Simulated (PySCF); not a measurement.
# AlF3 (SMILES [F][Al]([F])[F]) at 3 levels

Aim: a comparison of 3 runs (PBE/STO-3G, SVWN5/STO-3G, CCSDTQ/STO-3G) of AlF3. The job is set up through a Python script.

The calculation is run with PySCF 2.14.0.

10 further runs of the same task are left out: 2 that didn't finish, 8 set aside as unsound or not needed.

## 1. Starting point

The species is AlF3 (4 atoms), meant as a singlet with charge 0. As SMILES, `[F][Al]([F])[F]`. The shape comes from GFN2-xTB, which is rough for such elements, and wasn't checked as a minimum.

Bond lengths: Al1–F2 1.631 Å, Al1–F3 1.631 Å, Al1–F4 1.631 Å. Angles: F2–Al1–F3 120.0°, F2–Al1–F4 120.0°, F3–Al1–F4 120.0°.

## 2. The energy at PBE/STO-3G (run 1)

start.xyz reads:

```xyz
4
AlF3
Al    -0.000200    -0.000290    -0.001260
F      1.630840    -0.027090     0.013490
F     -0.791540     1.425990    -0.016640
F     -0.839100    -1.398610     0.004400
```

run.py reads:

```python
from pyscf import gto, dft

mol = gto.Mole()
mol.atom = 'start.xyz'
mol.basis = 'sto-3g'
mol.verbose = 3
mol.charge = 0
mol.max_memory = 1860
mol.build()

myscf = dft.RKS(mol, xc='pbe')
myscf.grids.level = 5
myscf.conv_tol = 1e-10
myscf.kernel()
if not myscf.converged:
    myscf = myscf.newton().run(myscf.mo_coeff, myscf.mo_occ)

etot = myscf.e_tot
print(f'total energy: {etot:.8f} hartree')
```

Launch:

```sh
OMP_NUM_THREADS=1 python run.py
```

Log:

```text
converged SCF energy = -534.352252103418
total energy: -534.35225210 hartree
```

Run time: 2.9 s. Hardware: 1 thread of Arm Neoverse V2, shared host; peak memory 0.22 GiB.

## 3. The energy at SVWN5/STO-3G (run 2)

calc.py reads:

```python
# AlF3
from pyscf import gto, dft

molecule = gto.Mole()
molecule.atom = 'Al -0.000200 -0.000290 -0.001260; F 1.630840 -0.027090 0.013490; F -0.791540 1.425990 -0.016640; F -0.839100 -1.398610 0.004400'
molecule.spin = 0
molecule.verbose = 4
molecule.charge = 0
molecule.basis = 'sto-3g'
molecule.max_memory = 1860
molecule.build()

mf = dft.RKS(molecule)
mf.xc = 'svwn'
mf.conv_tol = 1e-10
mf.grids.level = 5
mf.kernel()
if not mf.converged:
    mf = mf.newton().run(mf.mo_coeff, mf.mo_occ)

e_tot = mf.e_tot
print('E(%s) = %.9f' % ('SVWN5', e_tot))
```

Launch:

```sh
OMP_NUM_THREADS=1 python calc.py
```

Log:

```text
PySCF version 2.14.0

[... 72 lines left out ...]
converged SCF energy = -531.765446964805
E(SVWN5) = -531.765446965
```

It took 1.9 s on 1 thread of Arm Neoverse V2, shared host; peak memory 0.15 GiB.

## 4. A single-point energy at CCSDTQ/STO-3G (run 3)

input.py reads:

```python
from pyscf import gto, cc

mol = gto.Mole()
mol.atom = '''
Al    -0.000378    -0.000548    -0.002381
F      3.081841    -0.051193     0.025492
F     -1.495794     2.694731    -0.031445
F     -1.585669    -2.642990     0.008315
'''
mol.verbose = 3
mol.basis = 'sto-3g'
mol.max_memory = 1860
mol.unit = 'bohr'
mol.spin = 0
mol.build()

mf = mol.RHF()
mf.conv_tol = 1e-10
mf.kernel()
if not mf.converged:
    mf = mf.newton().run(mf.mo_coeff, mf.mo_occ)

mycc = cc.CCSDTQ(mf, frozen=8)
mycc.kernel()
e_final = mycc.e_tot
print('E(%s) = %.9f' % ('CCSDTQ', e_final))
```

Launch:

```sh
OMP_NUM_THREADS=1 python input.py
```

Log:

```text
converged SCF energy = -533.247577694864
_make_eris_incore_RCCSDTQ
RCCSDTQ converged
E(RCCSDTQ) = -533.3386972863015   E_corr = -0.09111959143749676
E_corr(same-spin) = -0.0184084893385547
E_corr(oppo-spin) = -0.072711102098942
E(CCSDTQ) = -533.338697286
```

It took 39 s on 1 thread of Arm Neoverse V2, shared host; peak memory 0.2 GiB.

## 5. Overview of the runs

| run | level | integration grid | frozen core orbitals | energy (Eh) | dipole moment (D) of the reference | HOMO energy (eV) | LUMO energy (eV) | wall time |
| --- | --- | --- | --- | --- | --- | --- | --- | --- |
| 1 | PBE/STO-3G | 5 | – | -534.352252 | 0.01 | -2.17 | 4.92 | 2.9 s |
| 2 | SVWN5/STO-3G | 5 | – | -531.765447 | 0.01 | -2.25 | 4.70 | 1.9 s |
| 3 | CCSDTQ/STO-3G | – | 8 | -533.338697 | 0.01 | -10.28 | 10.03 | 39 s |

## 6. Results

| quantity | value |
| --- | --- |
| run 3: total energy | -533.33870 Eh |
| run 3: dipole moment (Hartree–Fock density) | 0.01 D |
| run 3: HOMO energy (Hartree–Fock orbitals) | -10.28 eV |
| run 3: LUMO energy (Hartree–Fock orbitals) | 10.03 eV |
| run 3: HOMO–LUMO gap (Hartree–Fock orbitals) | 20.31 eV |
| run 3: correlation energy (8 core orbitals frozen) | -91.1 mEh |
| run 3: T1 diagnostic | 0.015 |

What this shows: Totals of different functionals can't be ranked against each other. In runs 1, 2, 3 the basis is minimal, so the values are rough. All runs together took 44 s, the longest 39 s.
